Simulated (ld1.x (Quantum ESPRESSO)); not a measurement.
# Fluorine: generating and testing a PAW potential

Do these settings give a usable potential? It is generated, then checked for transferability, scattering, ghosts and hardness.

The numbers are computed with ld1.x (Quantum ESPRESSO) 7.5 (LDA (PW92), scalar-relativistic, spin-unpolarised reference atom).

## Step 1: The atom and the settings

The settings as typed:

```
element                 : fluorine (F, Z = 9)
type                    : PAW
frozen core             : [He]
valence charge          : 7
reference configuration : 2s2 2p5
partial waves           : 2s (bound): rcut 0.40, rcutus 0.54 bohr; 2s channel at 1.15 Ry: rcut 0.40, rcutus 0.54 bohr; 2p (bound): rcut 0.74, rcutus 0.86 bohr; 2p channel at 2.35 Ry: rcut 0.74, rcutus 0.86 bohr; 3d channel at 0.2 Ry: rcut 0.66, rcutus 0.86 bohr; 3d channel at 1.15 Ry: rcut 0.66, rcutus 0.86 bohr
local potential         : all-electron potential smoothed inside 0.66 bohr (lloc = -1)
core correction         : a·sin(br)/r model core inside 0.55 bohr
augmentation charge     : BESSEL, radius 0.36 bohr
```

The outer shells as boxes (Hund's rule for the drawing; the calculation is spin-unpolarised):

```
[He] core
2s [↑↓]
2p [↑↓][↑↓][↑ ]
```

An earlier all-electron run gives the scale for the radii.

All-electron outer shells of the reference configuration (LDA (PW92), scalar-relativistic, ld1.x):

```tsv
shell	level (eV)	outermost node (bohr)	outermost maximum (bohr)
1s	-658.94	–	0.12
2s	-29.65	0.24	0.77
2p	-11.30	–	0.71
```

## Step 2: Generation

File F.in:

```
 &input
   title='F', zed=9., rel=1, dft='PW', iswitch=3,
   config='[He] 2s2 2p5 3d-2',
   nld=3, rlderiv=0.95, eminld=-4.0, emaxld=5.0, deld=0.02
 /
 &inputp
   pseudotype=3, lpaw=.true., tm=.true., lloc=-1, rcloc=0.66,
   nlcc=.true., rcore=0.55,
   which_augfun='BESSEL', rmatch_augfun=0.36,
   file_pseudopw='F.UPF', file_wfcaegen='ae.wfc', file_wfcncgen='nc.wfc', file_beta='beta', file_chi='chi', file_wfcusgen='us.wfc'
 /
6
2S  1  0   2.00   0.00  0.40  0.54  0.0
2S  1  0   0.00   1.15  0.40  0.54  0.0
2P  2  1   5.00   0.00  0.74  0.86  0.0
2P  2  1   0.00   2.35  0.74  0.86  0.0
3D  3  2  -2.00   0.20  0.66  0.86  0.0
3D  3  2  -2.00   1.15  0.66  0.86  0.0
 &test
   configts(1)='2s2 2p5'
 /
```

On the command line:

```
$ ld1.x < F.in > F.out
```

What the program wrote to F.out (without the banner and most projector matrices):

```text
     Program LD1 v.7.5
     --------------------------- All-electron run ----------------------------

     F
     scalar relativistic calculation

     atomic number is  9.00
     dft =PW   lsd =0 sic =0 latt =0  beta=0.20 tr2=1.0E-14
     Exchange-correlation= PW
                           (   1   4   0   0   0   0   0)
     mesh =1105 r(mesh) =  99.76081 a.u. xmin = -7.00 dx = 0.01250
     1 Ry =  13.60569312 eV, c = 137.03599908

     n l     nl                  e(Ry)          e(Ha)          e(eV)
     1 0     1S 1( 2.00)       -48.4315       -24.2158      -658.9448
     2 0     2S 1( 2.00)        -2.1792        -1.0896       -29.6490
     2 1     2P 1( 5.00)        -0.8302        -0.4151       -11.2953

     final scf error:  5.0E-15 reached in  40 iterations

     Etot =    -198.377594 Ry,     -99.188797 Ha,   -2699.064669 eV

     Ekin =     197.872565 Ry,      98.936283 Ha,    2692.193401 eV
     Encl =    -476.135291 Ry,    -238.067645 Ha,   -6478.150648 eV
     Eh   =      99.142751 Ry,      49.571376 Ha,    1348.905851 eV
     Exc  =     -19.257620 Ry,      -9.628810 Ha,    -262.013274 eV

     normalization and overlap integrals

     s(1S/1S) =  1.000000  <r> =   0.1772  <r2> =    0.0424  r(max) =   0.1154
     s(2S/2S) =  1.000000  <r> =   1.0100  <r2> =    1.2456  r(max) =   0.7713
     s(2P/2P) =  1.000000  <r> =   1.1044  <r2> =    1.6353  r(max) =   0.7066

     ------------------------ End of All-electron run ------------------------

     --------------------- Generating PAW atomic setup --------------------

      Generating local potential from pseudized AE potential:
      Matching radius rcloc =   0.6600

      Local pseudo, rcloc= 0.656 Estimated cut-off energy=    56.04 Ry

      Computing core charge for nlcc:

       r > 0.55 : true rho core
       r < 0.55 : rho core = a sin(br)/r    a=   0.78  b=   5.06

      Integrated core pseudo-charge :   0.10
      Wfc-us  2S rcutus= 0.537  Estimated cut-off energy=   140.95 Ry
      Wfc-us  2S rcutus= 0.537  Estimated cut-off energy=   145.01 Ry
      Wfc-us  2P rcutus= 0.863  Estimated cut-off energy=   102.06 Ry
      Wfc-us  2P rcutus= 0.863  Estimated cut-off energy=   113.85 Ry
      Wfc-us  3D rcutus= 0.863  Estimated cut-off energy=   136.23 Ry
      Wfc-us  3D rcutus= 0.863  Estimated cut-off energy=   137.03 Ry

     Required augmentation: BESSEL   radius:    0.360000
     Suggested rho cutoff for augmentation: 748.04 Ry

     Estimated PAW energy =  -57.926378 Ryd

     The PAW screened D coefficients
     1.25617     1.92663     0.00000     0.00000     0.00000     0.00000
     1.92663     2.94190     0.00000     0.00000     0.00000     0.00000
     0.00000     0.00000    -0.65211    -0.52162     0.00000     0.00000
     0.00000     0.00000    -0.52162    -0.39197     0.00000     0.00000
     0.00000     0.00000     0.00000     0.00000    -0.02987    -0.03217
     0.00000     0.00000     0.00000     0.00000    -0.03217    -0.03440

     The PAW descreened D coefficients (US)
     1.80456     2.66103     0.00000     0.00000     0.00000     0.00000
     2.66103     3.91803     0.00000     0.00000     0.00000     0.00000
     0.00000     0.00000     0.94677     1.01387     0.00000     0.00000
     0.00000     0.00000     1.01387     1.06695     0.00000     0.00000
     0.00000     0.00000     0.00000     0.00000    -0.12381    -0.12381
     0.00000     0.00000     0.00000     0.00000    -0.12381    -0.12360

     ------------------- End of pseudopotential generation -------------------

     [... the all-electron block is printed once more ...]


     Computing logarithmic derivative in   0.94795
     Computing logarithmic derivative in   0.94795
     Computing the partial wave expansion
     R is outside the sphere for l=    0 j= 0.00
     R is outside the sphere for l=    0 j= 0.00
     R is outside the sphere for l=    1 j= 0.00
     R is outside the sphere for l=    1 j= 0.00
     R is outside the sphere for l=    2 j= 0.00
     R is outside the sphere for l=    2 j= 0.00

     ---------------------- Testing the pseudopotential ----------------------

     F
     scalar relativistic calculation

     atomic number is  9.00   valence charge is  7.00
     dft = SLA  PW   NOGX NOGC   lsd =0 sic =0 latt =0  beta=0.20 tr2=1.0E-14
     mesh =1105 r(mesh) =  99.76081 xmin = -7.00 dx = 0.01250

     n l     nl             e AE (Ry)        e PS (Ry)    De AE-PS (Ry)
     1 0     2S   1( 2.00)       -2.17916       -2.17922        0.00006
     2 1     2P   1( 5.00)       -0.83019       -0.83020        0.00002

     eps = 4.3E-16  iter =  4

     Etot =    -198.377594 Ry,     -99.188797 Ha,   -2699.064669 eV
     Etotps =   -57.926598 Ry,     -28.963299 Ha,    -788.131511 eV

     Ekin =      50.428680 Ry,      25.214340 Ha,     686.117145 eV
     Encl =    -131.483745 Ry,     -65.741872 Ha,   -1788.927480 eV
     Ehrt =      42.386086 Ry,      21.193043 Ha,     576.692083 eV
     Ecxc =     -19.257619 Ry,      -9.628810 Ha,    -262.013260 eV
     (Ecc =      -0.087109 Ry,      -0.043554 Ha,      -1.185175 eV)

     ---------------------- End of pseudopotential test ----------------------
```

Run time: 1.6 s. Hardware: 1 thread of Neoverse-V1, shared host. (Generation and the later configuration tests together.)

Partial waves on a coarse radial grid (AE all-electron, PS pseudo):

| r (bohr) | 2s AE | 2s PS |
| --- | --- | --- |
| 0.043 | -0.3517 | 0.0165 |
| 0.086 | -0.4519 | 0.0386 |
| 0.129 | -0.4066 | 0.0715 |
| 0.172 | -0.2819 | 0.1185 |
| 0.215 | -0.1193 | 0.1815 |
| 0.258 | 0.0554 | 0.2601 |
| 0.301 | 0.2266 | 0.3518 |
| 0.344 | 0.3853 | 0.4525 |
| 0.387 | 0.5266 | 0.5567 |
| 0.430 | 0.6485 | 0.6587 |
| 0.473 | 0.7506 | 0.7526 |
| 0.516 | 0.8337 | 0.8337 |
| 0.559 | 0.8990 | 0.8990 |
| 0.602 | 0.9483 | 0.9483 |
| 0.645 | 0.9833 | 0.9833 |
| 0.688 | 1.0060 | 1.0060 |
| 0.731 | 1.0178 | 1.0178 |
| 0.774 | 1.0206 | 1.0206 |
| 0.817 | 1.0157 | 1.0157 |
| 0.860 | 1.0044 | 1.0044 |
| 0.903 | 0.9880 | 0.9880 |
| 0.946 | 0.9673 | 0.9673 |
| 0.989 | 0.9434 | 0.9434 |
| 1.032 | 0.9168 | 0.9168 |
| 1.075 | 0.8884 | 0.8884 |
| 1.118 | 0.8585 | 0.8585 |

(Part 1 of 2 ends here.)
